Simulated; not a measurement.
# SiHCl2F (SMILES F[SiH](Cl)Cl): revPBE/def2-SVPD

What is the energy change on altering one bond length of SiHCl2F at revPBE/def2-SVPD? 

The calculation is run with an electronic-structure code.

62 further runs of the same task are left out: 62 set aside as unsound or not needed.

**1. The system as given**

SiHCl2F has 5 atoms, charge 0, and is taken as a singlet. As SMILES, `F[SiH](Cl)Cl`. Geometry: relaxed at PBE0-D4/def2-TZVP.

Bond lengths: F1–Si2 1.581 Å, Si2–Cl3 2.024 Å, Si2–Cl4 2.024 Å, Si2–H5 1.467 Å. Angles: F1–Si2–Cl3 108.4°, F1–Si2–Cl4 108.4°, Cl3–Si2–Cl4 110.2°, F1–Si2–H5 109.1°, Cl3–Si2–H5 110.4°, Cl4–Si2–H5 110.4°.

**2. The energy at revPBE/def2-SVPD**

in.yaml reads:

```yaml
crystal:
  periodic: [false, false, false]
  atoms:
    - {symbol: F, position_ang: [0.035500, -0.682700, 1.466900]}
    - {symbol: Si, position_ang: [0.115700, -0.048400, 0.020800]}
    - {symbol: Cl, position_ang: [-0.511900, 1.872300, 0.131500]}
    - {symbol: Cl, position_ang: [-1.092800, -1.108700, -1.208300]}
    - {symbol: H, position_ang: [1.503300, -0.106100, -0.452400]}
basis:
  gaussian: {orbitals: def2-SVPD}
hamiltonian: {xc: {name: revPBE}}
magnetization: {spin_polarized: false}
accuracy: high
output: {orbitals: {seedname: orbitals}}
```

On the command line:

```console
$ dft run in.yaml --threads 1 --pin off --max-ram 3480MiB --events-out events.jsonl --progress --plain --runs-dir runs
```

Output:

```text
Warning: RAYON_NUM_THREADS=1 ignored (pool sized by the plan → 1); use --threads N
Functional definition: revPBE
  name "revPBE"
  parameter kappa = 1.245
  parameter beta = 0.06672455060314922
  exchange = pbe_x(kappa = kappa, mu = beta*pi^2/3)
  correlation = pbe_c(beta = beta)
2049 factors; integrals over basis functions are off by at most 3.2e-9 eV
mean field evaluation 1: about -35639.0905 eV, gradient 3.5e1 eV
mean field evaluation 2: about -35632.6857 eV, gradient 7.4e1 eV
mean field evaluation 4: about -35641.1181 eV, gradient 2.0e0 eV
mean field evaluation 8: about -35641.1252 eV, gradient 4.3e-2 eV
mean field evaluation 16: about -35641.1252 eV, gradient 1.8e-6 eV
mean field -35641.12523500 eV, -1309.7871939640 hartree, gradient 1.8e-8 eV, S^2 0.000000; 0 other end points of the search recorded, 0 dependent functions left out
reference -35641.12523958 eV, -1309.7871941324 hartree; 29, 29 occupied and 80, 80 virtual orbitals, 2049 factors
Total energy: -35641.12523958 eV, -1309.7871941324 hartree
```

It took 2.6 s on 1 thread of AMD EPYC 9R45 (Zen 5), shared host; peak memory 0.3 GiB.

**3. The distorted shape at the same level**

job.yaml reads:

```yaml
crystal:
  periodic: [false, false, false]
  atoms:
    - symbol: F
      position_ang: [-0.380816, -0.665389, 1.608872]
    - symbol: Si
      position_ang: [-0.300616, -0.031089, 0.162772]
    - symbol: Cl
      position_ang: [-0.928216, 1.889611, 0.273472]
    - symbol: Cl
      position_ang: [-1.509116, -1.091389, -1.066328]
    - symbol: H
      position_ang: [1.503300, -0.106100, -0.452400]
basis:
  gaussian:
    orbitals: def2-SVPD
hamiltonian:
  xc: {name: revPBE}
accuracy: high
output: {orbitals: {seedname: orbitals}}
```

On the command line:

```console
$ dft run job.yaml --threads 1 --pin off --max-ram 3480MiB --events-out events.jsonl --progress --plain --runs-dir runs
```

Output, cut to the lines that bear on the results:

```text
Warning: RAYON_NUM_THREADS=1 ignored (pool sized by the plan → 1); use --threads N
[... 6 set-up lines as earlier in the session ...]
2051 factors; integrals over basis functions are off by at most 3.6e-9 eV
mean field evaluation 1: about -35638.1387 eV, gradient 3.5e1 eV
mean field evaluation 2: about -35630.8187 eV, gradient 7.8e1 eV
mean field evaluation 4: about -35640.2046 eV, gradient 2.3e0 eV
mean field evaluation 8: about -35640.2161 eV, gradient 4.3e-2 eV
mean field evaluation 16: about -35640.2161 eV, gradient 6.5e-6 eV
mean field -35640.21611268 eV, -1309.7537843349 hartree, gradient 6.3e-8 eV, S^2 0.000000; 0 other end points of the search recorded, 0 dependent functions left out
reference -35640.21611729 eV, -1309.7537845044 hartree; 29, 29 occupied and 80, 80 virtual orbitals, 2051 factors
Total energy: -35640.21611729 eV, -1309.7537845044 hartree
```

Run time: 2.4 s. Hardware: 1 thread of AMD EPYC 9R45 (Zen 5), shared host; peak memory 0.3 GiB.

**4. Summary of results**

At revPBE/def2-SVPD:

```
                                                          quantity           value
                                         first shape: total energy  -1309.78719 Eh
                                          first shape: HOMO energy        -8.31 eV
                                          first shape: LUMO energy        -0.91 eV
                                        first shape: HOMO–LUMO gap         7.41 eV
                                     distorted shape: total energy  -1309.75378 Eh
                                      distorted shape: HOMO energy        -7.99 eV
                                      distorted shape: LUMO energy        -2.04 eV
                                    distorted shape: HOMO–LUMO gap         5.95 eV
energy change with the Si2–H5 bond stretched from 1.467 to 1.907 Å        0.909 eV
```

What this shows: With the Si2–H5 bond stretched from 1.467 to 1.907 Å the energy rises by 0.91 eV (21.0 kcal/mol). The first shape isn't relaxed at this level, so the change isn't measured from a minimum.
